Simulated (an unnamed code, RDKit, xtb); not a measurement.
**Isomers of C4H6ClFO2, a sample narrowed down**

A sample of isomers of C4H6ClFO2 is drawn. Aim: find which of them has the lowest free energy at 298.15 K, then its properties. The sample is small against all isomers, and the most stable one of this formula need not be in it.

Plan: many cheap relaxations first (GFN2-xTB), then density-functional screening, relaxation at B3LYP/def2-SVP, vibrations (at GFN2-xTB) and a final energy. The numbers are computed, not measured.

## (1) Drawing up candidates

Isomers were taken from a list of plausible structures; this is a sample, not all of them. That gives 10 candidates.

| label | SMILES | spin |
| --- | --- | --- |
| c026 | COC[C@H](F)C(=O)Cl | singlet |
| c309 | F[C@H](Cl)C1OCCO1 | singlet |
| c394 | COC(=O)[C@H](F)CCl | singlet |
| c466 | COCO/C(Cl)=C/F | singlet |
| c523 | C[C@](F)(Cl)COC=O | singlet |
| c546 | FC1(Cl)COCOC1 | singlet |
| c572 | COC(OC)=C(F)Cl | singlet |
| c628 | C[C@](F)(Cl)CC(=O)O | singlet |
| c744 | O=C(O)C[C@H](F)CCl | singlet |
| c790 | F[C@H]1OC[C@H](Cl)CO1 | singlet |

Candidates are built by distance geometry, with a force field where one applies, in up to four conformers (letters a to d).

## (2) Search with GFN2-xTB

All 31 starts are relaxed the same way. One of them, c546a (taken from a list of plausible isomers, embedded by distance geometry and MMFF94), in full:

start.xyz reads:

```xyz
14
c546a
C     -2.748902     0.181115    -0.409005
C     -2.391889    -0.826673     0.619175
C     -0.150482    -0.178297     0.606555
C     -1.683525     1.287684    -0.422829
Cl    -2.945036    -0.499043    -1.988469
F     -3.944419     0.749759    -0.069249
O     -1.040198    -1.252176     0.558134
O     -0.365488     0.746669    -0.422716
H     -2.585559    -0.448787     1.670223
H     -3.017707    -1.748386     0.536202
H     -0.220957     0.349548     1.568815
H      0.893953    -0.571917     0.543136
H     -1.790787     1.900070    -1.332347
H     -1.743342     1.910719     0.430065
```

Command:

```bash
$ xtb start.xyz --gfn 2 --opt
```

The log of the run, shortened:

```text
* xtb version 6.7.1
[...]
          :  # basis functions                  44          :
[...]
          :  # electrons                        48          :
[...]
          :  Hamiltonian                  GFN2-xTB          :
[...]
          :  net charge                          0          :
          :  unpaired electrons                  0          :
[...]
   *** convergence criteria satisfied after 12 iterations ***
[...]
   *** GEOMETRY OPTIMIZATION CONVERGED AFTER 8 ITERATIONS ***
[...]
   *** convergence criteria satisfied after 3 iterations ***
[...]
         ::                     SUMMARY                     ::
         :::::::::::::::::::::::::::::::::::::::::::::::::::::
         :: total energy             -29.040565629465 Eh    ::
         :: gradient norm              0.000355908008 Eh/a0 ::
         :: HOMO-LUMO gap              6.648443871415 eV    ::
         ::.................................................::
         :: SCC energy               -29.205080913157 Eh    ::
         :: -> isotropic ES            0.052084407420 Eh    ::
         :: -> anisotropic ES          0.001534742584 Eh    ::
         :: -> anisotropic XC         -0.006560068647 Eh    ::
         :: -> dispersion             -0.010445353312 Eh    ::
         :: repulsion energy           0.164515283692 Eh    ::
         :: add. restraining           0.000000000000 Eh    ::
         :: total charge              -0.000000000000 e     ::
         :::::::::::::::::::::::::::::::::::::::::::::::::::::
[...]
        24        2.0000           -0.4291903             -11.6789 (HOMO)
        25                         -0.1848645              -5.0304 (LUMO)
[...]
     #   Z          covCN         q      C6AA      α(0)
     1   6          3.620     0.228    17.436     6.021
     2   6          3.748     0.076    19.367     6.277
     3   6          3.635     0.210    17.627     6.041
     4   6          3.748     0.076    19.368     6.277
     5  17          0.971    -0.147   103.742    15.583
     6   9          0.812    -0.227    11.515     4.009
     7   8          1.702    -0.298    18.956     5.878
     8   8          1.702    -0.298    18.956     5.878
     9   1          0.923     0.049     2.326     2.385
    10   1          0.924     0.087     1.906     2.159
    11   1          0.922     0.018     2.766     2.601
    12   1          0.924     0.086     1.918     2.166
    13   1          0.924     0.087     1.905     2.159
    14   1          0.923     0.050     2.326     2.385
[...]
     #   Z sym  total        # sym  WBO       # sym  WBO       # sym  WBO
 ---------------------------------------------------------------------------
     1   6      3.882 --     2      0.970     4      0.970     6      0.947
                             5      0.941
     2   6      3.953 --     7      0.996     1      0.970    10      0.964
                             9      0.956
     3   6      3.925 --     8      0.988     7      0.988    12      0.958
                            11      0.952
     4   6      3.953 --     8      0.996     1      0.970    13      0.964
                            14      0.956
     5  17      1.045 --     1      0.941
     6   9      1.044 --     1      0.947
     7   8      2.106 --     2      0.996     3      0.988
     8   8      2.106 --     4      0.996     3      0.988
     9   1      0.998 --     2      0.956
[...]
molecular dipole:
                 x           y           z       tot (Debye)
 q only:        0.390       0.298       0.852
   full:        0.327       0.368       0.949       2.718
molecular quadrupole (traceless):
[...]
          | TOTAL ENERGY              -29.040565629465 Eh   |
          | GRADIENT NORM               0.000355908008 Eh/α |
          | HOMO-LUMO GAP               6.648443871415 eV   |
           -------------------------------------------------
[...]
```

## (3) The minima found

31 of the 31 relaxations converged; 1 ended on a minimum already found. 30 distinct structures remain, the lowest 22 here:

| label | start | SMILES after | spin | energy (kcal/mol) |
| --- | --- | --- | --- | --- |
| c628b | drawn | C[C@](F)(Cl)CC(=O)O | singlet | 0.0 |
| c628a | drawn | C[C@](F)(Cl)CC(=O)O | singlet | 0.3 |
| c790b | drawn | F[C@H]1OC[C@H](Cl)CO1 | singlet | 1.7 |
| c628c | drawn | C[C@](F)(Cl)CC(=O)O | singlet | 2.4 |
| c744a | drawn | O=C(O)C[C@H](F)CCl | singlet | 4.6 |
| c744c | drawn | O=C(O)C[C@H](F)CCl | singlet | 4.7 |
| c744b | drawn | O=C(O)C[C@H](F)CCl | singlet | 5.8 |
| c744d | drawn | O=C(O)C[C@H](F)CCl | singlet | 6.1 |
| c790a | drawn | F[C@H]1OC[C@H](Cl)CO1 | singlet | 6.6 |
| c523c | drawn | C[C@](F)(Cl)COC=O | singlet | 10.5 |
| c546a | drawn | FC1(Cl)COCOC1 | singlet | 11.4 |
| c523d | drawn | C[C@](F)(Cl)COC=O | singlet | 11.5 |
| c523a | drawn | C[C@](F)(Cl)COC=O | singlet | 11.8 |
| c523b | drawn | C[C@](F)(Cl)COC=O | singlet | 12.6 |
| c394d | drawn | COC(=O)[C@H](F)CCl | singlet | 13.3 |
| c546b | drawn | FC1(Cl)COCOC1 | singlet | 13.5 |
| c394a | drawn | COC(=O)[C@H](F)CCl | singlet | 13.8 |
| c394b | drawn | COC(=O)[C@H](F)CCl | singlet | 13.9 |
| c394c | drawn | COC(=O)[C@H](F)CCl | singlet | 15.0 |
| c309c | drawn | F[C@H](Cl)C1OCCO1 | singlet | 15.6 |
| c309b | drawn | F[C@H](Cl)C1OCCO1 | singlet | 15.7 |
| c026b | drawn | COC[C@H](F)C(=O)Cl | singlet | 25.9 |

## (4) Second filter: single points

A choice of the minima (the low ones first, few conformers of a pattern, up to a cap) and the lowest that fell apart get a single point at r2SCAN-D4/def2-SVP on the tight-binding geometry, and one at HF/STO-3G for comparison. The lowest singlets are also tried as triplets at the same geometry (label ending in t). Within 30 kcal/mol but not screened, among others: c628c, c744b, c744d, c523a, c523b, c394b, c394c, c026d, c026a. The first, c628b:

input.yaml reads:

```yaml
crystal:
  periodic: [false, false, false]
  atoms:
    - {symbol: C, position_ang: [-0.846738, -0.925600, 1.252612]}
    - {symbol: C, position_ang: [-1.289068, -1.382371, -0.119701]}
    - {symbol: C, position_ang: [-2.369239, -0.513900, -0.763496]}
    - {symbol: C, position_ang: [-1.834720, 0.854313, -1.140414]}
    - {symbol: Cl, position_ang: [0.125410, -1.448794, -1.231521]}
    - {symbol: F, position_ang: [-1.772388, -2.664135, -0.038777]}
    - {symbol: O, position_ang: [-1.278958, 1.613492, -0.396249]}
    - {symbol: O, position_ang: [-2.070043, 1.128082, -2.420480]}
    - {symbol: H, position_ang: [-0.515411, 0.107485, 1.203123]}
    - {symbol: H, position_ang: [-1.685938, -1.004746, 1.940978]}
    - {symbol: H, position_ang: [-0.036260, -1.554995, 1.611355]}
    - {symbol: H, position_ang: [-2.745570, -1.006476, -1.660955]}
    - {symbol: H, position_ang: [-3.187283, -0.389601, -0.049771]}
    - {symbol: H, position_ang: [-1.717525, 2.000139, -2.661995]}
basis:
  gaussian:
    orbitals: def2-SVP
hamiltonian:
  xc: r2scan
  dispersion: d4
scf:
  lower_state_search: "off"
```

Command:

```bash
$ dft run input.yaml --threads 4 --pin off --max-ram 7830MiB --events-out events.jsonl --progress --plain --runs-dir runs
```

The log of the run, shortened:

```text
Warning: RAYON_NUM_THREADS=4 ignored (pool sized by the plan → 4); use --threads N
Functional definition: r2SCAN
  name "r2SCAN"
[...]
1609 factors; their error is unknown
[...]
mean field -23561.52420711 eV, -865.8700440367 hartree, gradient 6.6e-6 eV, S^2 0.000000; 0 other end points of the search recorded, 0 dependent functions left out
reference -23561.52421603 eV, -865.8700443645 hartree; 36, 36 occupied and 110, 110 virtual orbitals, 1609 factors
Total energy: -23561.61802627 eV, -865.8734918273 hartree
Checks for a lower state left out: stability, starts, cluster_reference, orbital_swaps, neighbouring_geometries, increment
```

Wall time 2.3 s (4 threads of Arm Neoverse V1, shared host); peak memory 0.2 GiB.

Relative energies in kcal/mol, each column from its lowest structure that stays in one piece:

| label | SMILES | spin | GFN2-xTB | HF/STO-3G | r2SCAN-D4/def2-SVP |
| --- | --- | --- | --- | --- | --- |
| c628b | C[C@](F)(Cl)CC(=O)O | singlet | 0.0 | 19.2 | 0.0 |
| c628a | C[C@](F)(Cl)CC(=O)O | singlet | 0.3 | 18.9 | 0.5 |
| c744a | O=C(O)C[C@H](F)CCl | singlet | 4.6 | 23.9 | 5.1 |
| c744c | O=C(O)C[C@H](F)CCl | singlet | 4.7 | 24.3 | 6.1 |
| c523c | C[C@](F)(Cl)COC=O | singlet | 10.5 | 25.3 | 15.1 |
| c523d | C[C@](F)(Cl)COC=O | singlet | 11.5 | 24.9 | 16.0 |
| c394d | COC(=O)[C@H](F)CCl | singlet | 13.3 | 27.4 | 21.3 |
| c394a | COC(=O)[C@H](F)CCl | singlet | 13.8 | 27.3 | 21.6 |
| c790b | F[C@H]1OC[C@H](Cl)CO1 | singlet | 1.7 | 3.5 | 25.4 |
| c790a | F[C@H]1OC[C@H](Cl)CO1 | singlet | 6.6 | 0.0 | 25.5 |
| c546a | FC1(Cl)COCOC1 | singlet | 11.4 | 6.0 | 33.8 |
| c026b | COC[C@H](F)C(=O)Cl | singlet | 25.9 | 35.8 | 35.8 |
| c026c | COC[C@H](F)C(=O)Cl | singlet | 25.9 | 35.9 | 36.1 |
| c546b | FC1(Cl)COCOC1 | singlet | 13.5 | 7.9 | 37.6 |
| c309b | F[C@H](Cl)C1OCCO1 | singlet | 15.7 | 5.3 | 38.7 |
| c309c | F[C@H](Cl)C1OCCO1 | singlet | 15.6 | 6.1 | 41.1 |
| c628bt | C[C@](F)(Cl)CC(=O)O | triplet | – | – | 122.9 |
| c744at | O=C(O)C[C@H](F)CCl | triplet | – | – | 129.9 |

Measured from c628b, GFN2-xTB misplaces c309c by 26 kcal/mol against r2SCAN-D4/def2-SVP, so minima dropped on its energies alone could hide the lowest isomer.

## (5) Third filter: density-functional geometries

3 candidates are relaxed at B3LYP/def2-SVP (chosen among the lowest in one piece, one conformer a pattern). The first, c628b:

input.yaml, as its differences from that of step 4:

```diff
@@ -18,8 +18,5 @@
 basis:
-  gaussian:
-    orbitals: def2-SVP
-hamiltonian:
-  xc: r2scan
-  dispersion: d4
-scf:
-  lower_state_search: "off"
+  gaussian: {orbitals: def2-SVP}
+hamiltonian: {xc: {name: B3LYP}}
+scf: {lower_state_search: "off"}
+relax: {f_tol: 0.006}
```

Command:

```bash
$ dft run input.yaml --threads 4 --pin off --max-ram 7830MiB --events-out events.jsonl --progress --plain --runs-dir runs
```

The log of the run, shortened:

```text
Warning: RAYON_NUM_THREADS=4 ignored (pool sized by the plan → 4); use --threads N
[...]
Functional definition: B3LYP
  name "B3LYP"
[...]
1590 factors; integrals over basis functions are off by at most 3.1e-4 eV
[...]
mean field -23568.17446740 eV, -866.1144365946 hartree, gradient 2.7e-6 eV, S^2 0.000000; 0 other end points of the search recorded, 0 dependent functions left out
[...]
reference -23568.17470973 eV, -866.1144455000 hartree; 36, 36 occupied and 110, 110 virtual orbitals, 1590 factors
relax step   1: F+E_penalty+E_count = -23568.17446740 eV  Δ(F+E_penalty+E_count) = +0.000e0 eV  max|allowed force component| = 7.805e-1 eV/Å  Δτ_max = 0.0000 Å  (17 SCF iters, accepted)
[...]
relax step   4: F+E_penalty+E_count = -23568.23295782 eV  Δ(F+E_penalty+E_count) = -2.167e-3 eV  max|allowed force component| = 1.616e-1 eV/Å  Δτ_max = 0.0315 Å  (20 SCF iters, accepted)
[...]
Atom 5 at    -1.852081    -2.639385     0.043385 Å, force     0.001970     0.002778     0.000063 eV/Å
Atom 6 at    -1.201269     1.604886    -0.455859 Å, force    -0.003851    -0.002123    -0.005196 eV/Å
Atom 7 at    -2.232723     1.228370    -2.407804 Å, force     0.001508     0.000566     0.004221 eV/Å
Atom 8 at    -0.365234     0.070249     1.196029 Å, force     0.000108    -0.000185     0.000163 eV/Å
Atom 9 at    -1.711479    -0.853699     1.926848 Å, force     0.000200     0.000142     0.000295 eV/Å
Atom 10 at    -0.120701    -1.641984     1.698559 Å, force    -0.000233    -0.001068     0.000091 eV/Å
Atom 11 at    -2.604608    -1.059917    -1.740754 Å, force    -0.000980     0.000992     0.000322 eV/Å
Atom 12 at    -3.177719    -0.433685    -0.180428 Å, force    -0.000628     0.000045    -0.001248 eV/Å
Atom 13 at    -1.929996     2.143021    -2.549064 Å, force     0.000082    -0.001252     0.001382 eV/Å
Dipole moment:    -0.314078     0.266474    -0.029551 e Å
Checks for a lower state left out: stability, starts, cluster_reference, orbital_swaps, neighbouring_geometries, increment
```

Wall time 39 s (4 threads of Arm Neoverse V1, shared host); peak memory 0.4 GiB.

Energy change by step (eV): 0.0000, -0.0463, -0.0563, -0.0585, -0.0602, -0.0606, -0.0610, -0.0617, -0.0619, -0.0624, -0.0626, -0.0623, -0.0627, -0.0627, -0.0627.

After the run. Bond lengths: C1–C2 1.513 Å, C2–C3 1.529 Å, C3–C4 1.517 Å, C2–Cl5 1.828 Å, C2–F6 1.373 Å, C4–O7 1.206 Å, C4–O8 1.344 Å, C1–H9 1.096 Å, C1–H10 1.102 Å, C1–H11 1.099 Å, C3–H12 1.097 Å, C3–H13 1.104 Å, O8–H14 0.974 Å. Some angles: C1–C2–C3 116.6°, C1–C2–Cl5 109.6°, C1–C2–F6 108.7°, C3–C2–Cl5 108.4°, C3–C2–F6 106.2°, Cl5–C2–F6 106.9°, C2–C3–C4 115.5°, C3–C4–O7 125.8°, C3–C4–O8 111.3°, O7–C4–O8 122.8°.

## (6) After refinement

| label | spin | r2SCAN-D4/def2-SVP (kcal/mol) | B3LYP/def2-SVP, relaxed (kcal/mol) | time |
| --- | --- | --- | --- | --- |
| c628b | singlet | 0.0 | 0.0 | 39 s |
| c744a | singlet | 5.1 | 3.5 | 31 s |
| c523c | singlet | 15.1 | 14.2 | 31 s |

c628b: Bond lengths: C1–C2 1.513 Å, C2–C3 1.529 Å, C3–C4 1.517 Å, C2–Cl5 1.828 Å, C2–F6 1.373 Å, C4–O7 1.206 Å, C4–O8 1.344 Å, C1–H9 1.096 Å, C1–H10 1.102 Å, C1–H11 1.099 Å, C3–H12 1.097 Å, C3–H13 1.104 Å, O8–H14 0.974 Å. Some angles: C1–C2–C3 116.6°, C1–C2–Cl5 109.6°, C1–C2–F6 108.7°, C3–C2–Cl5 108.4°, C3–C2–F6 106.2°, Cl5–C2–F6 106.9°, C2–C3–C4 115.5°, C3–C4–O7 125.8°, C3–C4–O8 111.3°, O7–C4–O8 122.8°.

c744a: Bond lengths: C1–C2 1.510 Å, C2–C3 1.524 Å, C3–C4 1.519 Å, C4–Cl5 1.807 Å, C3–F6 1.386 Å, C1–O7 1.209 Å, C1–O8 1.344 Å, O8–H9 0.973 Å, C2–H10 1.102 Å, C2–H11 1.102 Å, C3–H12 1.106 Å, C4–H13 1.098 Å, C4–H14 1.097 Å. Some angles: C1–C2–C3 113.6°, C2–C1–O7 125.6°, C2–C1–O8 111.7°, O7–C1–O8 122.7°, C2–C3–C4 115.9°, C2–C3–F6 107.7°, C4–C3–F6 109.5°, C3–C4–Cl5 113.3°, C1–C2–H10 108.7°, C1–C2–H11 108.8°.

c523c: Bond lengths: C1–C2 1.514 Å, C2–C3 1.531 Å, C2–Cl5 1.818 Å, C2–F6 1.372 Å, C3–O7 1.426 Å, C4–O7 1.345 Å, C4–O8 1.199 Å, C1–H9 1.099 Å, C1–H10 1.100 Å, C1–H11 1.098 Å, C3–H12 1.100 Å, C3–H13 1.098 Å, C4–H14 1.110 Å. Some angles: C1–C2–C3 115.8°, C1–C2–Cl5 109.5°, C1–C2–F6 109.2°, C3–C2–Cl5 109.3°, C3–C2–F6 105.1°, Cl5–C2–F6 107.5°, C2–C3–O7 112.4°, C3–O7–C4 118.2°, O7–C4–O8 126.2°, C2–C1–H9 109.3°.

## (7) Vibrations and thermal terms

The lowest few in one piece go on as finalists. In this search the thermal terms come from GFN2-xTB at its own nearest minimum. The first, c628b:

start.xyz reads:

```xyz
14
c628b
C     -0.829408    -0.920102     1.270010
C     -1.272440    -1.402431    -0.093938
C     -2.290864    -0.532146    -0.831188
C     -1.823607     0.867923    -1.179705
Cl     0.188397    -1.618207    -1.171382
F     -1.852081    -2.639385     0.043385
O     -1.201269     1.604886    -0.455859
O     -2.232723     1.228370    -2.407804
H     -0.365234     0.070249     1.196029
H     -1.711479    -0.853699     1.926848
H     -0.120701    -1.641984     1.698559
H     -2.604608    -1.059917    -1.740754
H     -3.177719    -0.433685    -0.180428
H     -1.929996     2.143021    -2.549064
```

Command:

```bash
$ xtb start.xyz --gfn 2 --ohess tight
```

The log of the run, shortened:

```text
* xtb version 6.7.1
[...]
          :  # basis functions                  44          :
[...]
          :  # electrons                        48          :
[...]
          :  Hamiltonian                  GFN2-xTB          :
[...]
          :  net charge                          0          :
          :  unpaired electrons                  0          :
[...]
   *** convergence criteria satisfied after 13 iterations ***
[...]
   *** GEOMETRY OPTIMIZATION CONVERGED AFTER 16 ITERATIONS ***
[...]
   *** convergence criteria satisfied after 3 iterations ***
[...]
         ::                     SUMMARY                     ::
         :::::::::::::::::::::::::::::::::::::::::::::::::::::
         :: total energy             -29.058705751695 Eh    ::
         :: gradient norm              0.000791387544 Eh/a0 ::
         :: HOMO-LUMO gap              4.715511119255 eV    ::
         ::.................................................::
         :: SCC energy               -29.266845410211 Eh    ::
         :: -> isotropic ES            0.066161732891 Eh    ::
         :: -> anisotropic ES         -0.000408203065 Eh    ::
         :: -> anisotropic XC         -0.002422088459 Eh    ::
         :: -> dispersion             -0.010001932539 Eh    ::
         :: repulsion energy           0.208139658517 Eh    ::
         :: add. restraining           0.000000000000 Eh    ::
         :: total charge               0.000000000000 e     ::
         :::::::::::::::::::::::::::::::::::::::::::::::::::::
[...]
        24        2.0000           -0.4307325             -11.7208 (HOMO)
        25                         -0.2574404              -7.0053 (LUMO)
[...]
molecular dipole:
                 x           y           z       tot (Debye)
 q only:       -0.638       0.590       0.058
   full:       -0.557       0.653      -0.121       2.203
molecular quadrupole (traceless):
[...]
          | TOTAL ENERGY              -29.058705751747 Eh   |
          | TOTAL ENTHALPY            -28.950941728477 Eh   |
          | TOTAL FREE ENERGY         -28.994857773557 Eh   |
          | GRADIENT NORM               0.000791726982 Eh/α |
[...]
```

## (8) Thermal terms of the finalists

As xtb prints them, at 298.15 K, with its own treatment of low modes:

| label | SMILES | spin | lowest mode (cm⁻¹) | zero-point (kcal/mol) | G − E (kcal/mol) |
| --- | --- | --- | --- | --- | --- |
| c628b | C[C@](F)(Cl)CC(=O)O | singlet | 40 | 61.5 | 40.1 |
| c744a | O=C(O)C[C@H](F)CCl | singlet | 37 | 61.7 | 40.1 |
| c523c | C[C@](F)(Cl)COC=O | singlet | 37 | 61.2 | 39.7 |

## (9) Energies at the top level

Each finalist gets a single point at CCSD(T)/def2-SVP + MP2/def2-TZVPP - MP2/def2-SVP.

c628b, CCSD(T)/def2-SVP:

input.yaml reads:

```yaml
crystal:
  periodic: [false, false, false]
  atoms:
    - {symbol: C, position_ang: [-0.829408, -0.920102, 1.270010]}
    - {symbol: C, position_ang: [-1.272440, -1.402431, -0.093938]}
    - {symbol: C, position_ang: [-2.290864, -0.532146, -0.831188]}
    - {symbol: C, position_ang: [-1.823607, 0.867923, -1.179705]}
    - {symbol: Cl, position_ang: [0.188397, -1.618207, -1.171382]}
    - {symbol: F, position_ang: [-1.852081, -2.639385, 0.043385]}
    - {symbol: O, position_ang: [-1.201269, 1.604886, -0.455859]}
    - {symbol: O, position_ang: [-2.232723, 1.228370, -2.407804]}
    - {symbol: H, position_ang: [-0.365234, 0.070249, 1.196029]}
    - {symbol: H, position_ang: [-1.711479, -0.853699, 1.926848]}
    - {symbol: H, position_ang: [-0.120701, -1.641984, 1.698559]}
    - {symbol: H, position_ang: [-2.604608, -1.059917, -1.740754]}
    - {symbol: H, position_ang: [-3.177719, -0.433685, -0.180428]}
    - {symbol: H, position_ang: [-1.929996, 2.143021, -2.549064]}
basis:
  gaussian: {orbitals: def2-SVP}
correlation: {method: ccsd_t, frozen_orbitals: {F: 1, O: 1, H: 0, C: 1, Cl: 5}}
```

Command:

```bash
$ dft run input.yaml --threads 4 --pin off --max-ram 7830MiB --events-out events.jsonl --progress --plain --runs-dir runs
```

The log of the run, shortened:

```text
Warning: RAYON_NUM_THREADS=4 ignored (pool sized by the plan → 4); use --threads N
Functional definition: HF
  name "HF"
[...]
1439 factors; integrals over basis functions are off by at most 1.6e-3 eV
[...]
mean field -23488.75618634 eV, -863.1958685973 hartree, gradient 7.5e-7 eV, S^2 0.000000; 0 other end points of the search recorded, 0 dependent functions left out
12 core orbitals not correlated: weight in the atoms' cores, before any rotation towards them, 1.000 or more for the frozen orbitals, at most 0.000 for the correlated occupied ones
reference -23488.75618634 eV, -863.1958685973 hartree; 24, 24 occupied and 110, 110 virtual orbitals, 1439 factors
second order -33.48919804 eV of doubles, -0.00000000 eV of singles
cycle   1  -33.89555412 eV  change   -4.1e-1 eV  update   1.4e-1
[...]
cycle   9  -34.92055627 eV  change   -2.0e-5 eV  update   3.3e-5
perturbative correction -1.02251734 eV, -0.0375768192 hartree
Total energy: -23524.69925995 eV, -864.5167521895 hartree
```

Run time: 46 s. Hardware: 4 threads of Arm Neoverse V1, shared host; peak memory 1.4 GiB.

(Part 1 of 2 ends here.)
